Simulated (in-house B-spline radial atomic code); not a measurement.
**Rf¹⁰⁺: density, ELF and screening along the radius**

How do the shells of Rf¹⁰⁺ show in real space, and how much do the settings move them?

The numbers are computed with in-house B-spline radial atomic code version 1 (several methods, spin-polarised, as named in each step; spherical all-electron atom at the radial basis limit), except any that are marked as measured or tabulated.

### Step 1. The atom as given

```
element       : rutherfordium (Z = 104)
charge        : +10
electrons     : 94
configuration : [Rn] 5f8
nucleus       : point (non-relativistic runs) or finite (X2C runs)
```

Outer shells as boxes (Hund's rule):

[Rn] 5f8
```
[Rn] core
5f [↑↓][↑ ][↑ ][↑ ][↑ ][↑ ][↑ ]
```

Where spins are not typed, each open shell is filled with up spins first.

### Step 2. LDA (VWN5), non-rel.

Settings of the run:

```ini
Z = 104
electrons = 94.0
configuration = [Rn] 5f8
hamiltonian = nr
method = lda,vwn
spin_polarised = True
```

On the command line:

```
python run_scf.py task.json out
```

task.json lists these runs, among others, and the program works through them in turn.

The program writes no log. Results of the run, from its result record (rounded, main fields):

```text
status: converged
scf [iteration, energy, orbital gradient]:
  - [1, -34228.5619565, 1.94]
  - [2, -34267.6274829, 1.3]
  - [3, -34297.1014031, 0.3]
  - [4, -34298.4191107, 0.0897]
  - [5, -34298.4804351, 0.0315]
  - [6, -34298.4951355, 0.0092]
  - [7, -34298.496491, 0.000429]
  - [8, -34298.4964925, 1.53e-05]
  - [9, -34298.4964925, 8.1e-07]
energy [hartree]: {"total": -34298.4964925, "kinetic": 34290.532662, "nuclear": -80765.2477948, "coulomb": 12689.7890784, "xc": -513.570438164}
orbitals [hartree, bohr; first row names the columns]:
  - ["name", "occ", "eps", "<r>", "<r^2>", "<1/r>", "r_max", "density_at_nucleus", "spin_orbit_zeta"]
  - ["1s up", 1.0, -4766.5605, 0.014533, 0.00028208, 103.39, 0.0096549, 353880.0, "-"]
  - ["1s down", 1.0, -4766.5606, 0.014533, 0.00028208, 103.39, 0.0096549, 353880.0, "-"]
  - ["2s up", 1.0, -853.27025, 0.060546, 0.0042912, 24.648, 0.052062, 40172.0, "-"]
  - ["2s down", 1.0, -853.2613, 0.060545, 0.004291, 24.648, 0.052062, 40173.0, "-"]
  - ["2p up", 3.0, -829.32468, 0.050972, 0.0031393, 24.707, 0.040216, "-", 111.82]
  - ["2p down", 3.0, -829.31922, 0.050972, 0.0031392, 24.707, 0.040215, "-", 111.83]
  - ["3s up", 1.0, -228.95088, 0.14932, 0.025371, 9.8134, 0.13965, 9510.7, "-"]
  - ["3s down", 1.0, -228.88649, 0.14931, 0.025371, 9.8138, 0.13964, 9511.7, "-"]
  - ["3p up", 3.0, -216.87787, 0.14114, 0.022997, 9.7887, 0.13047, "-", 25.926]
  - ["3p down", 3.0, -216.81738, 0.14114, 0.022995, 9.7893, 0.13046, "-", 25.93]
  - ["3d up", 5.0, -194.23926, 0.12167, 0.017195, 9.7554, 0.10111, "-", 4.4258]
  - ["3d down", 5.0, -194.1917, 0.12166, 0.017192, 9.7563, 0.10109, "-", 4.4269]
  - ["4s up", 1.0, -66.451314, 0.31184, 0.10923, 4.5553, 0.29971, 2687.5, "-"]
  - ["4s down", 1.0, -66.413566, 0.31174, 0.10915, 4.5567, 0.29971, 2688.9, "-"]
  - ["4p up", 3.0, -60.630442, 0.30929, 0.1082, 4.4886, 0.29533, "-", 7.1055]
  - ["4p down", 3.0, -60.591812, 0.30918, 0.10811, 4.49, 0.29533, "-", 7.1091]
  - ["4d up", 5.0, -49.692981, 0.30141, 0.10408, 4.3587, 0.28127, "-", 1.1267]
  - ["4d down", 5.0, -49.65157, 0.30129, 0.10397, 4.3598, 0.28128, "-", 1.1271]
  - ["5s up", 1.0, -20.001468, 0.61601, 0.42309, 2.2249, 0.59402, 771.57, "-"]
  - ["5s down", 1.0, -19.819113, 0.61555, 0.42258, 2.2276, 0.59332, 773.88, "-"]
  - ["5p up", 3.0, -17.536851, 0.63293, 0.44836, 2.1443, 0.60538, "-", 1.9446]
  - ["5p down", 3.0, -17.353079, 0.63257, 0.44801, 2.1466, 0.60463, "-", 1.9499]
  - ["4f up", 7.0, -34.355203, 0.28096, 0.091063, 4.1666, 0.23255, "-", 0.25708]
  - ["4f down", 7.0, -34.300265, 0.28084, 0.090961, 4.1673, 0.23263, "-", 0.25711]
  - ["5d up", 5.0, -13.090843, 0.67403, 0.51288, 1.9711, 0.6307, "-", 0.27256]
  - ["5d down", 5.0, -12.90629, 0.67417, 0.51341, 1.9718, 0.62985, "-", 0.27296]
  - ["6s up", 1.0, -7.2371833, 1.221, 1.6494, 1.0764, 1.1723, 199.3, "-"]
  - ["6s down", 1.0, -7.1520889, 1.2301, 1.6733, 1.0658, 1.1786, 194.28, "-"]
  - ["6p up", 3.0, -6.3502202, 1.2943, 1.8564, 1.0098, 1.2351, "-", 0.47335]
  - ["6p down", 3.0, -6.2775032, 1.3049, 1.886, 0.99896, 1.243, "-", 0.46024]
  - ["5f up", 7.0, -7.5206418, 0.78113, 0.7019, 1.6457, 0.68818, "-", 0.045106]
  - ["5f down", 1.0, -7.3449618, 0.78508, 0.71029, 1.6397, 0.68788, "-", 0.044823]
sum_r [bohr^k]: {"-1": 776.5889, "1": 40.51383, "2": 32.41014}
density_at_nucleus [bohr^-3]: 814440.4
spin_density_at_nucleus [bohr^-3]: -0.74972
mass_velocity [hartree]: -10157.16
darwin [hartree]: 7085.054
radius_at_0.001 [bohr]: 2.64
radius_enclosing_fraction [bohr]: {"0.5": 0.2938, "0.9": 0.9938, "0.99": 1.758}
slater [hartree]:
  F0(6p up,6p up): 0.69315
  F2(6p up,6p up): 0.38403
  F0(6p up,6p down): 0.69037
  F2(6p up,6p down): 0.38284
  F0(6p up,5f up): 0.81304
  F2(6p up,5f up): 0.32181
  G2(6p up,5f up): 0.12799
  G4(6p up,5f up): 0.10903
  F0(6p up,5f down): 0.81214
  F2(6p up,5f down): 0.32251
  F0(6p down,6p down): 0.68763
  F2(6p down,6p down): 0.38172
  F0(6p down,5f up): 0.80757
  F2(6p down,5f up): 0.31765
  F0(6p down,5f down): 0.8067
  F2(6p down,5f down): 0.31837
  G2(6p down,5f down): 0.12803
  G4(6p down,5f down): 0.10858
  F0(5f up,5f up): 1.1518
  F2(5f up,5f up): 0.5946
  F4(5f up,5f up): 0.39903
  F6(5f up,5f up): 0.29755
  F0(5f up,5f down): 1.1491
  F2(5f up,5f down): 0.59247
  F4(5f up,5f down): 0.39732
  F6(5f up,5f down): 0.29616
  F0(5f down,5f down): 1.1464
  F2(5f down,5f down): 0.59035
  F4(5f down,5f down): 0.39562
  F6(5f down,5f down): 0.29478
```

It took 0.47 s on 1 thread, shared host.

radius_at_0.001 is where the density falls to 0.001 electrons per bohr³.

The record's radial tables, every 2nd point:

```tsv
r (bohr)	4πr²n (1/bohr)	ELF	screened charge r·V (e)	reduced gradient s	4πr²(n↑−n↓)
0.00252	38.50	0.9982	102.1	0.4271	-0.00004
0.00387	68.69	0.9962	101.1	0.4663	-0.00006
0.00594	105.9	0.9881	99.59	0.5287	-0.0001011
0.00912	132.8	0.9376	97.47	0.6190	-0.0001521
0.0140	132.0	0.6328	94.49	0.6726	-0.0002877
0.0215	130.6	0.3377	90.33	0.4368	-0.0007572
0.0330	175.4	0.6120	84.63	0.2674	-0.0005404
0.0506	194.5	0.6355	77.22	0.4019	0.02430
0.0778	174.6	0.4012	67.97	0.2773	0.2858
0.119	195.8	0.6613	57.15	0.3071	1.505
0.183	139.7	0.3508	45.40	0.2795	3.123
0.281	146.7	0.7171	33.70	0.3202	0.8107
0.432	59.18	0.2505	24.19	0.4155	2.353
0.663	53.73	0.6970	16.48	0.3741	9.713
1.02	20.37	0.3688	11.99	0.5590	4.854
1.56	6.676	0.7100	10.25	1.094	0.3770
2.40	0.2704	0.1300	10.00	5.622	-0.006417
3.69	0.0003577	0.00004	10.00	76.84	-0.00003
```

### Step 3. PBE, non-rel.

Settings of the run:

```ini
Z = 104
electrons = 94.0
configuration = [Rn] 5f8
hamiltonian = nr
method = pbe,pbe
spin_polarised = True
```

Results of the run:

```text
status: converged
scf [iteration, energy, orbital gradient]:
  - [1, -34240.2021967, 1.93]
  - [2, -34279.8093395, 1.29]
  - [3, -34308.7695162, 0.311]
  - [4, -34310.0916618, 0.0975]
  - [5, -34310.1514541, 0.032]
  - [6, -34310.1665752, 0.0091]
  - [7, -34310.1678718, 0.000304]
  - [8, -34310.1678727, 4.28e-05]
  - [9, -34310.1678727, 9.69e-07]
energy [hartree]: {"total": -34310.1678727, "kinetic": 34304.4611926, "nuclear": -80780.1525788, "coulomb": 12690.8462485, "xc": -525.322735065}
orbitals [hartree, bohr; first row names the columns]:
  - ["name", "occ", "eps", "<r>"]
  - ["1s up", 1.0, -4769.0592, 0.014528]
  - ["1s down", 1.0, -4769.0593, 0.014528]
  - ["2s up", 1.0, -853.59953, 0.060526]
  - ["2s down", 1.0, -853.59319, 0.060525]
  - ["2p up", 3.0, -829.47106, 0.050965]
  - ["2p down", 3.0, -829.46742, 0.050964]
  - ["3s up", 1.0, -229.02391, 0.14926]
  - ["3s down", 1.0, -228.95496, 0.14925]
  - ["3p up", 3.0, -216.89947, 0.14111]
  - ["3p down", 3.0, -216.83573, 0.1411]
  - ["3d up", 5.0, -194.23746, 0.12166]
  - ["3d down", 5.0, -194.18984, 0.12165]
  - ["4s up", 1.0, -66.485016, 0.31153]
  - ["4s down", 1.0, -66.45851, 0.31144]
  - ["4p up", 3.0, -60.642576, 0.30904]
  - ["4p down", 3.0, -60.614527, 0.30894]
  - ["4d up", 5.0, -49.687058, 0.30124]
  - ["4d down", 5.0, -49.654092, 0.30113]
  - ["5s up", 1.0, -20.023165, 0.61601]
  - ["5s down", 1.0, -19.830153, 0.61536]
  - ["5p up", 3.0, -17.550806, 0.63299]
  - ["5p down", 3.0, -17.355492, 0.63243]
  - ["4f up", 7.0, -34.336174, 0.28086]
  - ["4f down", 7.0, -34.284359, 0.28078]
  - ["5d up", 5.0, -13.096206, 0.67406]
  - ["5d down", 5.0, -12.89861, 0.67402]
  - ["6s up", 1.0, -7.2233312, 1.2211]
  - ["6s down", 1.0, -7.1377595, 1.2311]
  - ["6p up", 3.0, -6.3352695, 1.2948]
  - ["6p down", 3.0, -6.263626, 1.306]
  - ["5f up", 7.0, -7.5172399, 0.78083]
  - ["5f down", 1.0, -7.3281733, 0.78508]
sum_r [bohr^k]: {"-1": 776.7322, "1": 40.5114, "2": 32.40934}
```

Run time: 0.26 s. Hardware: 1 thread, shared host.

Fields along the radius, from the same record (one point in 4):

```tsv
r (bohr)	4πr²n (1/bohr)	ELF	screened charge r·V (e)	reduced gradient s	4πr²(n↑−n↓)
0.00252	38.54	0.9982	102.1	0.4271	-0.00002
0.00594	106.0	0.9881	99.59	0.5288	-0.00007
0.0140	132.0	0.6325	94.49	0.6729	-0.0002537
0.0330	175.5	0.6123	84.63	0.2672	-0.0005352
0.0778	174.6	0.4010	67.97	0.2771	0.2841
0.183	139.5	0.3502	45.40	0.2794	3.121
0.432	58.99	0.2490	24.19	0.4161	2.327
1.02	20.32	0.3670	11.99	0.5587	4.861
2.40	0.2740	0.1323	10.00	5.546	-0.006585
```

### Step 4. Hartree-Fock, non-rel.

Settings of the run:

```ini
Z = 104
electrons = 94.0
configuration = [Rn] 5f8
hamiltonian = nr
method = hf
spin_polarised = True
```

Results of the run:

```text
status: converged
scf [iteration, energy, orbital gradient]:
  - [1, -34235.7114898, 1.95]
  - [2, -34285.8772661, 1.03]
  - [3, -34304.3140291, 0.305]
  - [4, -34305.63945, 0.126]
  - [5, -34305.7442657, 0.0374]
  - [6, -34305.7637664, 0.0067]
  - [7, -34305.7640577, 0.00125]
  - [8, -34305.764072, 0.000142]
  - [9, -34305.7640721, 9.76e-06]
  - [10, -34305.7640721, 1.39e-06]
  - [11, -34305.7640721, 6.35e-08]
energy [hartree]: {"total": -34305.7640721, "kinetic": 34305.7640498, "nuclear": -80780.0661282, "coulomb": 12688.9599898, "exact_exchange": -520.421983519}
orbitals [hartree, bohr; first row names the columns]:
  - ["name", "occ", "eps", "<r>"]
  - ["1s up", 1.0, -4797.7042, 0.014527]
  - ["1s down", 1.0, -4797.7044, 0.014527]
  - ["2s up", 1.0, -866.12605, 0.060506]
  - ["2s down", 1.0, -866.11278, 0.060504]
  - ["2p up", 3.0, -840.79072, 0.050992]
  - ["2p down", 3.0, -840.78221, 0.05099]
  - ["3s up", 1.0, -235.4855, 0.14911]
  - ["3s down", 1.0, -235.35707, 0.1491]
  - ["3p up", 3.0, -222.78296, 0.14111]
  - ["3p down", 3.0, -222.64774, 0.14109]
  - ["3d up", 5.0, -199.32903, 0.12179]
  - ["3d down", 5.0, -199.18796, 0.12176]
  - ["4s up", 1.0, -69.972419, 0.31034]
  - ["4s down", 1.0, -69.922924, 0.31012]
  - ["4p up", 3.0, -63.787656, 0.30808]
  - ["4p down", 3.0, -63.733916, 0.30781]
  - ["4d up", 5.0, -52.278269, 0.30052]
  - ["4d down", 5.0, -52.21281, 0.30017]
  - ["5s up", 1.0, -21.77393, 0.61576]
  - ["5s down", 1.0, -21.349725, 0.61434]
  - ["5p up", 3.0, -19.088382, 0.63327]
  - ["5p down", 3.0, -18.612904, 0.63191]
  - ["4f up", 7.0, -36.189968, 0.28012]
  - ["4f down", 7.0, -36.03656, 0.28056]
  - ["5d up", 5.0, -14.235822, 0.67579]
  - ["5d down", 5.0, -13.613704, 0.67549]
  - ["6s up", 1.0, -7.733234, 1.228]
  - ["6s down", 1.0, -7.610174, 1.2414]
  - ["6p up", 3.0, -6.643754, 1.3006]
  - ["6p down", 3.0, -6.5377906, 1.3164]
  - ["5f up", 7.0, -8.0734072, 0.7777]
  - ["5f down", 1.0, -7.7620514, 0.78415]
sum_r [bohr^k]: {"-1": 776.7314, "1": 40.54517, "2": 32.51353}
```

Wall time 0.46 s (1 thread, shared host).

Fields along the radius, from the same record (one point in 4):

```tsv
r (bohr)	4πr²n (1/bohr)	ELF	screened charge r·V (e)	reduced gradient s	4πr²(n↑−n↓)
0.00252	38.54	0.9983	102.1	0.4270	-0.00006
0.00595	106.2	0.9881	99.58	0.5290	-0.0001855
0.0140	132.0	0.6325	94.49	0.6733	-0.0006186
0.0331	175.9	0.6149	84.58	0.2674	-0.003369
0.0782	174.7	0.4019	67.85	0.2736	0.2823
0.184	139.2	0.3490	45.25	0.2737	3.165
0.435	58.11	0.2436	24.06	0.4050	2.399
1.03	19.77	0.3636	11.94	0.5628	4.692
2.42	0.2603	0.1303	10.00	5.692	-0.01122
```

### Step 5. M06-L, non-rel.

Settings of the run:

```ini
Z = 104
electrons = 94.0
configuration = [Rn] 5f8
hamiltonian = nr
method = m06l
spin_polarised = True
```

Results of the run:

```text
status: converged
scf [iteration, energy, orbital gradient]:
  - [1, -34310.5571989, 0.428]
  - [2, -34310.6055137, 0.005]
  - [3, -34310.6055496, 0.00249]
  - [4, -34310.6055552, 0.00122]
  - [5, -34310.6055569, 7.25e-05]
  - [6, -34310.6055569, 1.6e-05]
  - [7, -34310.6055569, 4e-06]
  - [8, -34310.6055569, 7.85e-07]
energy [hartree]: {"total": -34310.6055569, "kinetic": 34304.4975359, "nuclear": -80780.1831461, "coulomb": 12690.9432939, "xc": -525.863240616}
orbitals [hartree, bohr; first row names the columns]:
  - ["name", "occ", "eps", "<r>"]
  - ["1s up", 1.0, -4772.8184, 0.014529]
  - ["1s down", 1.0, -4772.8184, 0.014529]
  - ["2s up", 1.0, -855.98356, 0.060513]
  - ["2s down", 1.0, -855.97544, 0.060512]
  - ["2p up", 3.0, -831.28873, 0.050981]
  - ["2p down", 3.0, -831.2836, 0.05098]
  - ["3s up", 1.0, -230.28492, 0.14913]
  - ["3s down", 1.0, -230.18401, 0.14912]
  - ["3p up", 3.0, -217.92814, 0.14109]
  - ["3p down", 3.0, -217.83698, 0.14107]
  - ["3d up", 5.0, -194.98824, 0.12173]
  - ["3d down", 5.0, -194.92231, 0.12171]
  - ["4s up", 1.0, -67.200761, 0.31062]
  - ["4s down", 1.0, -67.16732, 0.3105]
  - ["4p up", 3.0, -61.218221, 0.30844]
  - ["4p down", 3.0, -61.180618, 0.3083]
  - ["4d up", 5.0, -50.073093, 0.30103]
  - ["4d down", 5.0, -50.024497, 0.30088]
  - ["5s up", 1.0, -20.378969, 0.61584]
  - ["5s down", 1.0, -20.11977, 0.61502]
  - ["5p up", 3.0, -17.834121, 0.63296]
  - ["5p down", 3.0, -17.57105, 0.63227]
  - ["4f up", 7.0, -34.549798, 0.28087]
  - ["4f down", 7.0, -34.472758, 0.28075]
  - ["5d up", 5.0, -13.268554, 0.6738]
  - ["5d down", 5.0, -13.001197, 0.67396]
  - ["6s up", 1.0, -7.2315348, 1.2235]
  - ["6s down", 1.0, -7.1407991, 1.2362]
  - ["6p up", 3.0, -6.3256375, 1.2968]
  - ["6p down", 3.0, -6.2516902, 1.3104]
  - ["5f up", 7.0, -7.5687823, 0.77855]
  - ["5f down", 1.0, -7.3143681, 0.78508]
sum_r [bohr^k]: {"-1": 776.7325, "1": 40.51177, "2": 32.41193}
```

Run time: 0.4 s. Hardware: 1 thread, shared host.

Meta-GGA runs start from a PBE run whose iterations are not counted.

Fields along the radius, from the same record (one point in 4):

```tsv
r (bohr)	4πr²n (1/bohr)	ELF	screened charge r·V (e)	reduced gradient s	4πr²(n↑−n↓)
0.00252	38.55	0.9983	102.1	0.4266	0.00004
0.00595	106.2	0.9881	99.58	0.5293	0.00009
0.0140	132.0	0.6325	94.49	0.6735	-0.00006
0.0331	175.8	0.6150	84.58	0.2671	-0.0001122
0.0780	174.5	0.4006	67.91	0.2752	0.2880
0.184	139.1	0.3487	45.24	0.2741	3.134
0.433	58.43	0.2446	24.15	0.4135	2.393
1.02	20.15	0.3603	12.00	0.5609	4.824
2.41	0.2412	0.1123	10.00	6.083	-0.008103
```

### Step 6. LDA (VWN5), X2C

Settings of the run:

```ini
Z = 104
electrons = 94.0
configuration = [Rn] 5f8
hamiltonian = x2c
method = lda,vwn
spin_polarised = True
nucleus = fermi
rms_radius = 5.953235317554127
mass_number = 267
atomic_mass = 267.121787
speed_of_light = 137.035999084
```

Results of the run:

```text
status: converged
scf [iteration, energy, orbital gradient]:
  - [1, -38433.3673672, 2.44]
  - [2, -38463.6696022, 1.01]
  - [3, -38477.9755809, 0.247]
  - [4, -38478.7414691, 0.0793]
  - [5, -38478.8011289, 0.0262]
  - [6, -38478.8106807, 0.00673]
  - [7, -38478.8115012, 0.000978]
  - [8, -38478.8115129, 3.18e-05]
  - [9, -38478.8115129, 1.3e-06]
  - [10, -38478.8115129, 3.78e-08]
energy [hartree]: {"total": -38478.8115129, "kinetic": 51101.4752516, "nuclear": -102497.613785, "coulomb": 13505.5364647, "xc": -588.209444705}
orbitals [hartree, bohr; first row names the columns]:
  - ["name", "occ", "eps", "<r>"]
  - ["1s up", 1.0, -5763.0384, 0.010231]
  - ["1s down", 1.0, -5763.0385, 0.010231]
  - ["2s up", 1.0, -1137.1183, 0.045982]
  - ["2s down", 1.0, -1137.115, 0.045981]
  - ["2p up", 3.0, -909.74297, 0.044699]
  - ["2p down", 3.0, -909.73961, 0.044699]
  - ["3s up", 1.0, -303.14212, 0.12143]
  - ["3s down", 1.0, -303.09293, 0.12142]
  - ["3p up", 3.0, -241.46481, 0.12791]
  - ["3p down", 3.0, -241.41297, 0.12791]
  - ["3d up", 5.0, -193.03495, 0.1186]
  - ["3d down", 5.0, -192.99166, 0.11859]
  - ["4s up", 1.0, -87.525247, 0.26138]
  - ["4s down", 1.0, -87.489673, 0.26139]
  - ["4p up", 3.0, -67.341159, 0.28556]
  - ["4p down", 3.0, -67.307794, 0.28553]
  - ["4d up", 5.0, -49.155082, 0.29694]
  - ["4d down", 5.0, -49.118147, 0.29685]
  - ["5s up", 1.0, -25.858236, 0.52386]
  - ["5s down", 1.0, -25.7179, 0.52298]
  - ["5p up", 3.0, -19.175917, 0.59114]
  - ["5p down", 3.0, -19.010566, 0.59028]
  - ["4f up", 7.0, -31.989987, 0.28508]
  - ["4f down", 7.0, -31.939186, 0.28497]
  - ["5d up", 5.0, -12.762593, 0.67297]
  - ["5d down", 5.0, -12.584848, 0.67272]
  - ["6s up", 1.0, -8.6701935, 1.0514]
  - ["6s down", 1.0, -8.5428534, 1.0579]
  - ["6p up", 3.0, -6.6876866, 1.2267]
  - ["6p down", 3.0, -6.5958455, 1.2367]
  - ["5f up", 7.0, -6.9109934, 0.81539]
  - ["5f down", 1.0, -6.7406457, 0.82009]
sum_r [bohr^k]: {"-1": 1056.376, "1": 39.11922, "2": 30.17642}
```

Wall time 0.35 s (1 thread, shared host).

The record's radial tables, every 4th point:

```tsv
r (bohr)	4πr²n (1/bohr)	ELF	screened charge r·V (e)	reduced gradient s	4πr²(n↑−n↓)
0.00248	142.2	0.9981	101.6	0.7840	-0.0002910
0.00583	174.6	0.9572	98.89	0.7876	-0.0003254
0.0137	135.0	0.3248	93.64	0.6182	-0.0007949
0.0321	212.1	0.7487	83.74	0.3600	-0.001945
0.0753	180.7	0.4491	67.54	0.2023	0.2322
0.177	136.0	0.3371	45.46	0.2348	2.866
0.415	64.44	0.3013	24.44	0.4156	1.238
0.973	24.33	0.4722	12.03	0.5233	6.068
2.28	0.2844	0.07224	10.00	5.529	0.004630
```

### Step 7. Results

| run | total energy (hartree) | highest level (eV) | radius holding 50 / 90 / 99 % (bohr) | radius at n = 0.001 (bohr) | ELF minima on the full grid (bohr) |
| --- | --- | --- | --- | --- | --- |
| LDA (VWN5), non-rel. | -34298.4965 | -170.82 | 0.294 / 0.994 / 1.76 | 2.64 | 0.021, 0.078, 0.18, 0.43, 1.0 |
| PBE, non-rel. | -34310.1679 | -170.44 | 0.294 / 0.994 / 1.76 | 2.64 | 0.021, 0.078, 0.18, 0.43, 1.0 |
| Hartree-Fock, non-rel. | -34305.7641 | -177.90 | 0.294 / 0.993 / 1.76 | 2.65 | 0.022, 0.078, 0.18, 0.43, 1.0 |
| M06-L, non-rel. | -34310.6056 | -170.12 | 0.294 / 0.993 / 1.76 | 2.62 | 0.021, 0.078, 0.18, 0.43, 1.0 |
| LDA (VWN5), X2C | -38478.8115 | -179.48 | 0.285 / 0.972 / 1.67 | 2.54 | 0.014, 0.061, 0.18, 0.41, 0.97 |

**Reading.** In the first run ELF has 5 minima on the grid, which mark the borders between shells. On the record's full grid the screened charge (r times the electrostatic potential) falls from 103.8 near the nucleus to 10.00 at 4.6 bohr; far out it tends to the net charge, 10. The radius that holds 99 % of the electrons runs from 1.67 bohr (LDA (VWN5), X2C) to 1.76 bohr (Hartree-Fock, non-rel.). The grid is coarse (about 24 % a step), so the places of minima are rough. For X2C runs ELF uses the non-relativistic kinetic energy density, and the fields carry no picture-change correction.

Members of this set that are not shown: 5 used exact exchange with fractional occupations of an open shell, which is unsound here.
